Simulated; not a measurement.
# La4Y2O9: levels at named points, part 3 of 4

Aim: the gap, band edges and levels at named points of La4Y2O9.

DFT PBEsol, scalar-relativistic, plane waves, PAW. The steps go on from the part before.

## 4. Relaxing cell and atoms

input.yaml reads:

```yaml
crystal:
  lattice:
    - [0.0183742993, -0.0106084067, 5.9455232124]
    - [-0.0019895895, 6.6254155788, -0.0118170547]
    - [-5.7387729966, -3.3109847544, -0.0118170547]
  atoms:
    - { symbol: "Y", position: [0.7501493973, 0.3432455588, 0.3432455588] }
    - { symbol: La, position: [0.7560438856, 0.9943468099, 0.6678422116] }
    - { symbol: La, position: [0.7560438856, 0.6678422116, 0.9943468099] }
    - { symbol: "Y", position: [0.2498506027, 0.6567544412, 0.6567544412] }
    - { symbol: La, position: [0.2439561144, 0.3321577884, 0.0056531901] }
    - { symbol: La, position: [0.2439561144, 0.0056531901, 0.3321577884] }
    - { symbol: O, position: [0.3659380041, 0.3405629304, 0.3405629304] }
    - { symbol: O, position: [0.345953711, 0.9899998334, 0.6659894736] }
    - { symbol: O, position: [0.345953711, 0.6659894736, 0.9899998334] }
    - { symbol: O, position: [0.6340619959, 0.6594370696, 0.6594370696] }
    - { symbol: O, position: [0.654046289, 0.3340105264, 0.0100001666] }
    - { symbol: O, position: [0.654046289, 0.0100001666, 0.3340105264] }
    - { symbol: O, position: [0.0, 0.3535776361, 0.6464223639] }
    - { symbol: O, position: [0.0, 0.0, 0.0] }
    - { symbol: O, position: [0.0, 0.6464223639, 0.3535776361] }
basis:
  ecutwfc: 420
kpoints:
  mp_grid: { grid: [4, 4, 4] }
hamiltonian:
  xc: pbesol
scf:
  occupations: { method: gaussian, width: 0.02 }
output:
  forces: true
  stress: true
  eigenvalues: true
relax:
  adjacent_minimum: "off"
  f_tol: 0.005
  max_steps: 80
  cell: { stress_tol: 0.05 }
```

Started as:

```console
dft run input.yaml --threads 4 --pin off --max-ram 10240MiB --backend cpu --events-out ev --progress --plain --runs-dir out
```

Output:

```text
Warning: RAYON_NUM_THREADS=4 ignored (pool sized by the plan → 4); use --threads N
Engine: dft, x86_64-unknown-linux-gnu
Pseudopotentials: kind: paw
Pseudopotential: Y, paw, valence charge 11, recommended cutoff 420 eV (normal), Y.paw
Pseudopotential: La, paw, valence charge 11, recommended cutoff 420 eV (normal), La.paw
Pseudopotential: O, paw, valence charge 6, recommended cutoff 420 eV (normal), O.paw
Functional definition: PBEsol
  exchange = pbesol_x
  correlation = pbesol_c
Crystal: 15 atoms, lattice volume = 226.096 Å³
Basis set: ecut = 420 eV, 4395 PW (Γ), exchange–correlation on 80×90×90 points (8 copies of the dense FFT grid, shifted against one another)
Bands: 75, of which v1, the nominal top of the filled ones, is band 60 counted from 1 (59 counted from 0)
Symmetry: 4 space group operations
Space group: C2/m (ITA 12), of the structure as read, at distance tolerance 6.1e-5 Å
k-points: 24 of 64
Non-local potential: Y, projectors of the file, l = 0: 3, l = 1: 2, l = 2: 2, l = 3: 1
Non-local potential: La, projectors of the file, l = 0: 3, l = 1: 2, l = 2: 2, l = 3: 3
Non-local potential: O, projectors of the file, l = 0: 2, l = 1: 2, l = 2: 1
PAW form: soft (Blöchl's): semilocal exchange-correlation on the pseudo side does not see the compensation charge
PAW frozen core: Y, regenerated for the run's functional, and the local potential with it (the file was generated under x = pbe(κ = 0.804, μ = 0.2195149727645171), c = pbe(β = 0.06672455060314922))
PAW frozen core: La, regenerated for the run's functional, and the local potential with it (the file was generated under x = pbe(κ = 0.804, μ = 0.2195149727645171), c = pbe(β = 0.06672455060314922))
PAW frozen core: O, regenerated for the run's functional, and the local potential with it (the file was generated under x = pbe(κ = 0.804, μ = 0.2195149727645171), c = pbe(β = 0.06672455060314922))
PAW one-centre angular grid: Y, 590 points (default); XC on 64 Gauss nodes
PAW one-centre angular grid: La, 590 points (default); XC on 64 Gauss nodes
PAW one-centre angular grid: O, 110 points (default); XC on 64 Gauss nodes
Initial density: superposition of atomic densities (neutral atoms: chi_scale 0, normalization atom), corrected by the library's trained network
Initial wavefunctions: pseudopotential atomic-orbital guess
Functional: x = pbesol(κ = 0.804, μ = 0.12345679012345678), c = pbesol(β = 0.046)
SCF iter   1: F=—  HF=-37312.392996 eV  |F-HF|=—  |Δ(HF+E_count)|=         —  Δρ=1.55e-2  dr2=4.89e-1  ethr=1.77e-3  ⟨swp⟩=6.9  Hψ=7174  notcnv=0  defer=11
preconditioner: auto → Resta (q_TF=auto, 2.455 Å⁻¹)  ε∞=4.7  [insulator: Δε(μ)=3.739 eV  Ē_g=13.380 eV  σ=0.020 eV  W_gap=1.00  n_scr=70 (ndim 8)  ℏωp=25.7 eV  f_vac=0.020  D(μ)=0.00/eV (n_scr^D=0)  ε∞_Penn≈4.7]
SCF iter   2: F=—  HF=-37312.298282 eV  |F-HF|=—  |Δ(HF+E_count)|=   9.47e-2  Δρ=5.27e-3  dr2=4.62e-2  ethr=4.07e-4  ⟨swp⟩=3.0  Hψ=3525  notcnv=0  defer=214
SCF iter   3: F=—  HF=-37312.288895 eV  |F-HF|=—  |Δ(HF+E_count)|=   9.39e-3  Δρ=1.35e-3  dr2=3.87e-3  ethr=3.85e-5  ⟨swp⟩=3.7  Hψ=3201  notcnv=0  defer=214
SCF iter   4: F=—  HF=-37312.289497 eV  |F-HF|=—  |Δ(HF+E_count)|=   6.02e-4  Δρ=7.55e-4  dr2=1.18e-3  ethr=3.23e-6  ⟨swp⟩=3.0  Hψ=3163  notcnv=0  defer=214
SCF iter   5: F=—  HF=-37312.289319 eV  |F-HF|=—  |Δ(HF+E_count)|=   1.79e-4  Δρ=1.70e-4  dr2=6.58e-5  ethr=9.86e-7  ⟨swp⟩=2.0  Hψ=2623  notcnv=0  defer=214
SCF iter   6: F=—  HF=-37312.289160 eV  |F-HF|=—  |Δ(HF+E_count)|=   1.59e-4  Δρ=7.07e-5  dr2=1.14e-5  ethr=5.49e-8  ⟨swp⟩=2.0  Hψ=2811  notcnv=0  defer=214
SCF iter   7: F=—  HF=-37312.289162 eV  |F-HF|=—  |Δ(HF+E_count)|=   1.91e-6  Δρ=4.23e-5  dr2=3.91e-6  ethr=9.48e-9  ⟨swp⟩=2.0  Hψ=2737  notcnv=0  defer=214
SCF iter   8: F=—  HF=-37312.289162 eV  |F-HF|=—  |Δ(HF+E_count)|=   2.89e-7  Δρ=9.67e-6  dr2=3.45e-7  ethr=3.26e-9  ⟨swp⟩=2.0  Hψ=2572  notcnv=0  defer=214
SCF iter   9: F=-37312.289162 eV  HF=-37312.289162 eV  |F-HF|=3.14e-8  |Δ(HF+E_count)|=   3.36e-7  Δρ=3.71e-6  dr2=5.22e-8  ethr=8.33e-11  ⟨swp⟩=16.0  Hψ=9464  notcnv=0
SCF 1 converged in 9 iterations: F = -37312.289162 eV  dr2 = 5.22e-8
relax step   1: F+E_penalty+E_count = -37312.28916220 eV  Δ(F+E_penalty+E_count) = +0.000e0 eV  max|allowed force component| = 4.292e-2 eV/Å  Δτ_max = 0.0000 Å  P = -0.256 GPa  Ω = 226.096 Å³  (9 SCF iters, dr2 threshold 1.00e-7 eV, accepted)
Crystal: 15 atoms, lattice volume = 225.256 Å³
Basis set: ecut = 420 eV, 4383 PW (Γ), exchange–correlation on 80×90×90 points (8 copies of the dense FFT grid, shifted against one another)
Initial density: handed on by an earlier stage of this run
Initial wavefunctions: those handed on with the density
iter 1 solved again at ethr=5.55e-7 eV; its pass at ethr=3.10e-3 eV (dr2=6.66e-4 eV) is discarded
SCF iter   1: F=—  HF=-37312.291685 eV  |F-HF|=—  |Δ(HF+E_count)|=         —  Δρ=5.16e-4  dr2=6.11e-4  ethr=5.55e-7  ⟨swp⟩=2.5  Hψ=8234  notcnv=0
preconditioner: auto → Resta (q_TF=auto, 2.456 Å⁻¹)  ε∞=4.6  [insulator: Δε(μ)=3.905 eV  Ē_g=13.495 eV  σ=0.020 eV  W_gap=1.00  n_scr=70 (ndim 8)  ℏωp=25.7 eV  f_vac=0.016  D(μ)=0.00/eV (n_scr^D=0)  ε∞_Penn≈4.6]
SCF iter   2: F=—  HF=-37312.291544 eV  |F-HF|=—  |Δ(HF+E_count)|=   1.41e-4  Δρ=2.40e-4  dr2=1.42e-4  ethr=5.09e-7  ⟨swp⟩=2.0  Hψ=3157  notcnv=0
SCF iter   3: F=—  HF=-37312.291314 eV  |F-HF|=—  |Δ(HF+E_count)|=   2.30e-4  Δρ=1.53e-4  dr2=4.85e-5  ethr=1.18e-7  ⟨swp⟩=2.0  Hψ=3084  notcnv=0
SCF iter   4: F=—  HF=-37312.291306 eV  |F-HF|=—  |Δ(HF+E_count)|=   7.54e-6  Δρ=3.56e-5  dr2=3.68e-6  ethr=4.04e-8  ⟨swp⟩=2.0  Hψ=2782  notcnv=0
SCF iter   5: F=—  HF=-37312.291307 eV  |F-HF|=—  |Δ(HF+E_count)|=   1.05e-6  Δρ=1.94e-5  dr2=7.51e-7  ethr=3.06e-9  ⟨swp⟩=2.0  Hψ=3087  notcnv=0
SCF iter   6: F=-37312.291307 eV  HF=-37312.291307 eV  |F-HF|=2.27e-8  |Δ(HF+E_count)|=   1.85e-8  Δρ=7.96e-6  dr2=1.67e-7  ethr=1.68e-10  ⟨swp⟩=13.9  Hψ=10979  notcnv=0
SCF 2 converged in 6 iterations: F = -37312.291307 eV  dr2 = 1.67e-7
relax step   2: F+E_penalty+E_count = -37312.29130728 eV  Δ(F+E_penalty+E_count) = -2.145e-3 eV  max|allowed force component| = 5.405e-2 eV/Å  Δτ_max = 0.0055 Å  P = +0.310 GPa  Ω = 225.256 Å³  energy of the carried Pulay correction = +2.606e-3 eV  (6 SCF iters, dr2 threshold 2.02e-7 eV, rejected (line search))
Crystal: 15 atoms, lattice volume = 225.695 Å³
Basis set: ecut = 420 eV, 4387 PW (Γ), exchange–correlation on 80×90×90 points (8 copies of the dense FFT grid, shifted against one another)
iter 1 solved again at ethr=2.25e-7 eV; its pass at ethr=3.10e-3 eV (dr2=2.70e-4 eV) is discarded
SCF iter   1: F=—  HF=-37312.291137 eV  |F-HF|=—  |Δ(HF+E_count)|=         —  Δρ=3.42e-4  dr2=2.51e-4  ethr=2.25e-7  ⟨swp⟩=3.0  Hψ=8337  notcnv=0
preconditioner: auto → Resta (q_TF=auto, 2.456 Å⁻¹)  ε∞=4.6  [insulator: Δε(μ)=3.894 eV  Ē_g=13.491 eV  σ=0.020 eV  W_gap=1.00  n_scr=70 (ndim 8)  ℏωp=25.7 eV  f_vac=0.017  D(μ)=0.00/eV (n_scr^D=0)  ε∞_Penn≈4.6]
SCF iter   2: F=—  HF=-37312.291082 eV  |F-HF|=—  |Δ(HF+E_count)|=   5.53e-5  Δρ=1.62e-4  dr2=5.41e-5  ethr=2.09e-7  ⟨swp⟩=2.0  Hψ=3021  notcnv=0
SCF iter   3: F=—  HF=-37312.291080 eV  |F-HF|=—  |Δ(HF+E_count)|=   1.65e-6  Δρ=9.56e-5  dr2=1.89e-5  ethr=4.51e-8  ⟨swp⟩=2.0  Hψ=3087  notcnv=0
SCF iter   4: F=—  HF=-37312.291074 eV  |F-HF|=—  |Δ(HF+E_count)|=   6.69e-6  Δρ=2.20e-5  dr2=1.25e-6  ethr=1.58e-8  ⟨swp⟩=2.0  Hψ=2807  notcnv=0
SCF iter   5: F=—  HF=-37312.290876 eV  |F-HF|=—  |Δ(HF+E_count)|=   1.98e-4  Δρ=8.18e-6  dr2=1.60e-7  ethr=1.04e-9  ⟨swp⟩=2.0  Hψ=3006  notcnv=0
SCF iter   6: F=—  HF=-37312.290876 eV  |F-HF|=—  |Δ(HF+E_count)|=   2.79e-8  Δρ=5.63e-6  dr2=7.06e-8  ethr=1.34e-10  ⟨swp⟩=2.0  Hψ=3020  notcnv=0
SCF iter   7: F=—  HF=-37312.290876 eV  |F-HF|=—  |Δ(HF+E_count)|=   2.21e-9  Δρ=1.60e-6  dr2=6.75e-9  ethr=5.88e-11  ⟨swp⟩=2.0  Hψ=2610  notcnv=0
SCF iter   8: F=—  HF=-37312.290876 eV  |F-HF|=—  |Δ(HF+E_count)|=   3.03e-9  Δρ=7.24e-7  dr2=1.14e-9  ethr=5.63e-12  ⟨swp⟩=2.0  Hψ=2881  notcnv=0
SCF iter   9: F=-37312.290876 eV  HF=-37312.290876 eV  |F-HF|=0.00e0  |Δ(HF+E_count)|=  1.02e-10  Δρ=2.26e-7  dr2=1.03e-10  ethr=1.00e-12  ⟨swp⟩=11.5  Hψ=11112  notcnv=0
SCF 3 converged in 9 iterations: F = -37312.290876 eV  dr2 = 1.03e-10
relax step   3: F+E_penalty+E_count = -37312.29087597 eV  Δ(F+E_penalty+E_count) = -1.714e-3 eV  max|allowed force component| = 8.199e-3 eV/Å  Δτ_max = 0.0022 Å  P = +0.015 GPa  Ω = 225.695 Å³  energy of the carried Pulay correction = +1.240e-3 eV  (9 SCF iters, accepted)
[... 10 lines left out ...]
relax step   4: F+E_penalty+E_count = -37312.29092152 eV  Δ(F+E_penalty+E_count) = -4.556e-5 eV  max|allowed force component| = 5.697e-3 eV/Å  Δτ_max = 0.0009 Å  P = +0.003 GPa  Ω = 225.689 Å³  energy of the carried Pulay correction = +1.259e-3 eV  (6 SCF iters, dr2 threshold 4.20e-9 eV, accepted)
[... 10 lines left out ...]
relax step   5: F+E_penalty+E_count = -37312.29086661 eV  Δ(F+E_penalty+E_count) = +5.491e-5 eV  max|allowed force component| = 1.519e-3 eV/Å  Δτ_max = 0.0007 Å  P = -0.003 GPa  Ω = 225.708 Å³  energy of the carried Pulay correction = +1.202e-3 eV  (6 SCF iters, dr2 threshold 2.03e-9 eV, accepted)
Initial wavefunctions: pseudopotential atomic-orbital guess (no wavefunctions were taken with the density)
iter 1 solved again at ethr=9.46e-8 eV; its pass at ethr=3.10e-3 eV (dr2=1.13e-4 eV) is discarded
SCF iter   1: F=—  HF=-37312.289904 eV  |F-HF|=—  |Δ(HF+E_count)|=         —  Δρ=1.46e-5  dr2=7.22e-8  ethr=9.46e-8  ⟨swp⟩=4.9  Hψ=12979  notcnv=0
preconditioner: auto → Resta (q_TF=auto, 2.456 Å⁻¹)  ε∞=4.6  [insulator: Δε(μ)=3.896 eV  Ē_g=13.488 eV  σ=0.020 eV  W_gap=1.00  n_scr=70 (ndim 8)  ℏωp=25.7 eV  f_vac=0.016  D(μ)=0.00/eV (n_scr^D=0)  ε∞_Penn≈4.6]
SCF iter   2: F=—  HF=-37312.289704 eV  |F-HF|=—  |Δ(HF+E_count)|=   2.00e-4  Δρ=6.80e-6  dr2=2.14e-8  ethr=6.01e-11  ⟨swp⟩=3.0  Hψ=4025  notcnv=0
SCF iter   3: F=—  HF=-37312.289704 eV  |F-HF|=—  |Δ(HF+E_count)|=   2.18e-8  Δρ=3.11e-6  dr2=3.42e-9  ethr=1.78e-11  ⟨swp⟩=2.0  Hψ=2448  notcnv=0
SCF iter   4: F=—  HF=-37312.289704 eV  |F-HF|=—  |Δ(HF+E_count)|=   6.20e-9  Δρ=6.15e-7  dr2=5.56e-10  ethr=2.85e-12  ⟨swp⟩=2.0  Hψ=2958  notcnv=0
SCF iter   5: F=-37312.289704 eV  HF=-37312.289704 eV  |F-HF|=1.46e-11  |Δ(HF+E_count)|=  2.91e-11  Δρ=1.70e-7  dr2=3.92e-11  ethr=1.00e-12  ⟨swp⟩=9.1  Hψ=7053  notcnv=0
SCF 6 converged in 5 iterations: F = -37312.289704 eV  dr2 = 3.92e-11
relax step   6: F+E_penalty+E_count = -37312.28970359 eV  Δ(F+E_penalty+E_count) = +1.163e-3 eV  max|allowed force component| = 1.523e-3 eV/Å  Δτ_max = 0.0000 Å  P = -0.012 GPa  Ω = 225.708 Å³  stress off target by 2.24e-2 GPa  SCF on the basis re-selected at this cell (its energy is not comparable with the rows above)  (5 SCF iters)
basis re-selected at this cell: Δ(F+E_penalty+E_count) = +1.163e-3 eV, ΔP = -0.010 GPa vs the last step (what re-selecting the basis moved, of the pressure what is left beyond the Pulay correction that the steps carried, after the strain that the cell walked since its last selection, with what the two solves' SCF thresholds leave and, on support functions, any second-order correction that the steps lacked; it is no measure of the basis error at this ecutwfc). This SCF's stress stands 2.24e-2 GPa from its target on what of the cell is left free (relax.cell.stress_tol is 5.00e-2 GPa) and its largest allowed force component is 1.52e-3 eV/Å (relax.f_tol is 5.00e-3 eV/Å): within both
SCF converged after 5 iterations
Free energy (F): -37312.289704 eV
Harris-Foulkes:  -37312.289704 eV  (|F-HF|=1.46e-11)
Internal energy: -37312.289704 eV  (E = F + TS)
E sigma→0 (E₀):  -37312.289704 eV
Fermi energy:    11.773592 eV
--- Per-component energies (eV) ---
  E_band       = -122.174408
  E_kinetic    = 2965.853772
  E_local      = -4948.603977  (includes V_loc(G=0)·N_el)
  E_nonlocal   = 928.769483
  E_hartree    = 1733.949942
  E_xc         = -1564.991689
  E_vxc        = -1843.173620  (∫ρ·V_xc dr)
  E_paw        = -28234.765726  (= ΣΔE_a)
  E_vpaw       = -692.941613  (= ΣTr[D̂ρ^β])
  E_aug_tail   = 0.021856  (compensation charges beyond the density's cutoff)
  E_ewald      = -8193.816539
  E_core_change = 1.293175  (= ΣΔE_core)
  E_smearing   = -0.000000  (= −TS)
  E_closure    = 0.000000  (closes the sum)
  Σ components = -37312.289704   (vs F -37312.289704, Δ=0.00e0)
--- Forces (eV/Å), atoms counted from 1 ---
  atom   1  Y      0.00001680    -0.00000970     0.00036126
  atom   2  La    -0.00116398     0.00037224     0.00152313
  atom   3  La    -0.00090436     0.00082192     0.00152313
  atom   4  Y     -0.00001680     0.00000970    -0.00036126
  atom   5  La     0.00090436    -0.00082192    -0.00152313
  atom   6  La     0.00116398    -0.00037224    -0.00152313
  atom   7  O      0.00110593    -0.00063851     0.00069584
  atom   8  O      0.00023088    -0.00039055     0.00097575
  atom   9  O      0.00045366    -0.00000467     0.00097575
  atom  10  O     -0.00110593     0.00063851    -0.00069584
  atom  11  O     -0.00045366     0.00000467    -0.00097575
  atom  12  O     -0.00023088     0.00039055    -0.00097575
  atom  13  O      0.00059593     0.00103217     0.00000000
  atom  14  O      0.00000000     0.00000000     0.00000000
  atom  15  O     -0.00059593    -0.00103217    -0.00000000
  max |Σ_I F_I| component: 2.17e-19 eV/Å
--- Stress (GPa, compression-positive) ---
       -0.012781       0.004240       0.005678
        0.004240      -0.007885      -0.003278
        0.005678      -0.003278      -0.016455
  P = ⅓ Tr σ = -0.0124 GPa (-0.124 kbar)
--- Band table (eV; the first three rows and the last of 24) ---
  k-point 0: bands = ["-29.6909", "-29.6630", "-19.7417", "-19.5310", "-19.5007", "-19.4963", "-10.4250", "-10.1543", "-10.1474", "-10.1052", "-10.0516", "-9.7895", "-6.9963", "-6.9666", "-6.7987", "-6.7404", "-6.4634", "-5.8253", "-5.6734", "-5.4879", "-5.3978", "-3.7166", "-3.6572", "-3.4286", "-3.3660", "-3.1546", "-3.0769", "-3.0438", "-2.7235", "-1.7988", "-1.7981", "-1.7923", "-1.7423", "7.2976", "7.3249", "7.3305", "7.3500", "7.4621", "7.5034", "7.8553", "7.8965", "8.0239", "8.0666", "8.2678", "8.2808", "8.3097", "8.3175", "8.3319", "8.5222", "8.8608", "8.9069", "8.9296", "8.9418", "9.0058", "9.0194", "9.4097", "9.4170", "9.6980", "9.7530", "9.7829", "13.7214", "13.7528", "14.2977", "14.3403", "14.3952", "14.7159", "14.8795", "14.9383", "15.0164", "15.0435", "15.1930", "15.1965", "15.3317", "15.3498", "15.3830"]
  k-point 1: bands = ["-29.6908", "-29.6631", "-19.7164", "-19.5622", "-19.5191", "-19.4742", "-10.4137", "-10.1638", "-10.1335", "-10.0942", "-10.0475", "-9.8000", "-7.0117", "-6.9131", "-6.8716", "-6.6741", "-6.4531", "-6.1186", "-5.5782", "-5.4546", "-5.3903", "-3.7395", "-3.5590", "-3.3894", "-3.2883", "-3.1125", "-3.0517", "-2.8750", "-2.6247", "-2.1245", "-1.8849", "-1.8502", "-1.7331", "7.0070", "7.2467", "7.4456", "7.5374", "7.5553", "7.6294", "7.6872", "7.7077", "7.8289", "7.9503", "8.1168", "8.1718", "8.3501", "8.4428", "8.5603", "8.7164", "8.8047", "8.8992", "8.9706", "9.0823", "9.1123", "9.3256", "9.3480", "9.3671", "9.5222", "9.5556", "9.7086", "13.8338", "13.9455", "14.3739", "14.4416", "14.5777", "14.7266", "14.7854", "15.0327", "15.0681", "15.1676", "15.2448", "15.2642", "15.3070", "15.3594", "15.3767"]
  k-point 2: bands = ["-29.6907", "-29.6632", "-19.6665", "-19.6245", "-19.5104", "-19.4730", "-10.4015", "-10.1736", "-10.1160", "-10.0827", "-10.0433", "-9.8104", "-7.0800", "-7.0664", "-6.7778", "-6.5955", "-6.4273", "-6.0707", "-5.6439", "-5.4692", "-5.4602", "-3.7004", "-3.5685", "-3.3885", "-3.0476", "-2.9996", "-2.9349", "-2.9111", "-2.5814", "-2.1489", "-2.0956", "-1.9284", "-1.8570", "6.8887", "7.1417", "7.3403", "7.4472", "7.5504", "7.6726", "7.7147", "7.8804", "7.9823", "8.0180", "8.1080", "8.1774", "8.2309", "8.3284", "8.6283", "8.7569", "8.7952", "8.8854", "8.9058", "9.0753", "9.1517", "9.2255", "9.3233", "9.3638", "9.5433", "9.6736", "9.6860", "13.8228", "14.1057", "14.1661", "14.5019", "14.6871", "14.7821", "14.9956", "15.1566", "15.1832", "15.2177", "15.2371", "15.3125", "15.3446", "15.3710", "15.3781"]
  k-point 23: bands = ["-29.6788", "-29.6749", "-19.5867", "-19.5773", "-19.5608", "-19.5517", "-10.4266", "-10.3388", "-10.1202", "-10.0616", "-9.8827", "-9.8400", "-7.2304", "-7.1356", "-6.6463", "-6.5648", "-6.3853", "-6.1181", "-5.5232", "-5.5058", "-5.3783", "-3.4915", "-3.4320", "-3.3680", "-3.3460", "-3.0600", "-2.9001", "-2.7571", "-2.5476", "-2.1778", "-2.1164", "-2.0953", "-1.6427", "6.4345", "7.0364", "7.1644", "7.2628", "7.3250", "7.5156", "7.5403", "7.5962", "7.6344", "7.7035", "7.9066", "7.9911", "8.2297", "8.4881", "8.5815", "8.6857", "8.7490", "8.7864", "8.9872", "9.2417", "9.2578", "9.3749", "9.4849", "9.6690", "9.6879", "9.7303", "9.7880", "14.3941", "14.4442", "14.6310", "14.6951", "14.7242", "14.8382", "14.9865", "15.0284", "15.0995", "15.1128", "15.1478", "15.3067", "15.3110", "15.3616", "15.3660"]
--- Relaxed structure (5 steps of the walk, 4 accepted, 1 SCFs on fresh bases) ---
  F+E_penalty+E_count = -37312.28970359 eV   max|allowed force component| = 1.523e-3 eV/Å   (the final SCF, on the basis selected at the relaxed cell)
  cell:  # Å, volume = 225.7080 Å³
    - [0.017239935552605227, -0.009953481458526906, 5.938794349205822]
    - [-0.002485345061780514, 6.623192418239341, -0.011075917381615426]
    - [-5.737095560849623, -3.309443837209168, -0.011075917425968692]
  atoms:
    - { symbol: Y, position: [0.7496533005896308, 0.34290118205748693, 0.34290118205748693] }
    - { symbol: La, position: [0.7561246562281794, 0.994344682106295, 0.6677942057122442] }
    - { symbol: La, position: [0.7561246562281793, 0.6677942057122443, 0.994344682106295] }
    - { symbol: Y, position: [0.2503466994103693, 0.6570988179425131, 0.6570988179425132] }
    - { symbol: La, position: [0.24387534377182057, 0.3322057942877556, 0.005655317893704975] }
    - { symbol: La, position: [0.2438753437718206, 0.005655317893705013, 0.33220579428775565] }
    - { symbol: O, position: [0.36569702945893373, 0.34053087130714677, 0.3405308713071467] }
    - { symbol: O, position: [0.3459765329592255, 0.9901440224356713, 0.6660435874515326] }
    - { symbol: O, position: [0.34597653295922554, 0.6660435874515326, 0.9901440224356715] }
    - { symbol: O, position: [0.6343029705410663, 0.6594691286928533, 0.6594691286928533] }
    - { symbol: O, position: [0.6540234670407744, 0.3339564125484674, 0.009855977564328603] }
    - { symbol: O, position: [0.6540234670407744, 0.009855977564328565, 0.3339564125484675] }
    - { symbol: O, position: [-2.168404344971009e-19, 0.35335515005350715, 0.6466448499464926] }
    - { symbol: O, position: [4.430841869240987e-33, 9.989585679019723e-36, 5.793135735209135e-36] }
    - { symbol: O, position: [0.0, 0.6466448499464929, 0.35335515005350726] }
```

It took 54 s on 4 threads of Intel Xeon at 2.70GHz, shared host; peak memory 1 GiB.

Relaxation path:

| step | E - E(step 1) (eV/cell) | largest force component (eV/Å) | pressure (GPa) | volume (Å³) |
| --- | --- | --- | --- | --- |
| 1 | 0.0000 | 0.0429 | -0.26 | 226.10 |
| 2 | -0.0021 | 0.0541 | 0.31 | 225.26 |
| 3 | -0.0017 | 0.0082 | 0.02 | 225.70 |
| 4 | -0.0018 | 0.0057 | 0.00 | 225.69 |
| 5 | -0.0017 | 0.0015 | 0.00 | 225.71 |
| 6 | -0.0005 | 0.0015 | -0.01 | 225.71 |

Step 1 is the start. Step 6 repeats the geometry before it on a plane-wave basis chosen anew for that cell, so its energy need not be comparable with the rows above. Step 2 was tried and not accepted.

Lengths and angles in the start's conventional setting:

|  | before | after | change |
| --- | --- | --- | --- |
| a (Å) | 6.629 | 6.628 | 0.0 % |
| b (Å) | 11.474 | 11.469 | 0.0 % |
| c (Å) | 5.946 | 5.939 | -0.1 % |
| β (°) | 90.41 | 90.38 | 0.0 % |
| volume (Å³/atom) | 15.07 | 15.05 | -0.2 % |
| shortest distance (Å) | 2.211 | 2.211 | 0.0 % |
| space group (0.01 Å) | C2/m | C2/m | same |

Forces and stress were held to the start's 4 operations: a distortion of lower symmetry was not tested.

[end of part 3 of 4]
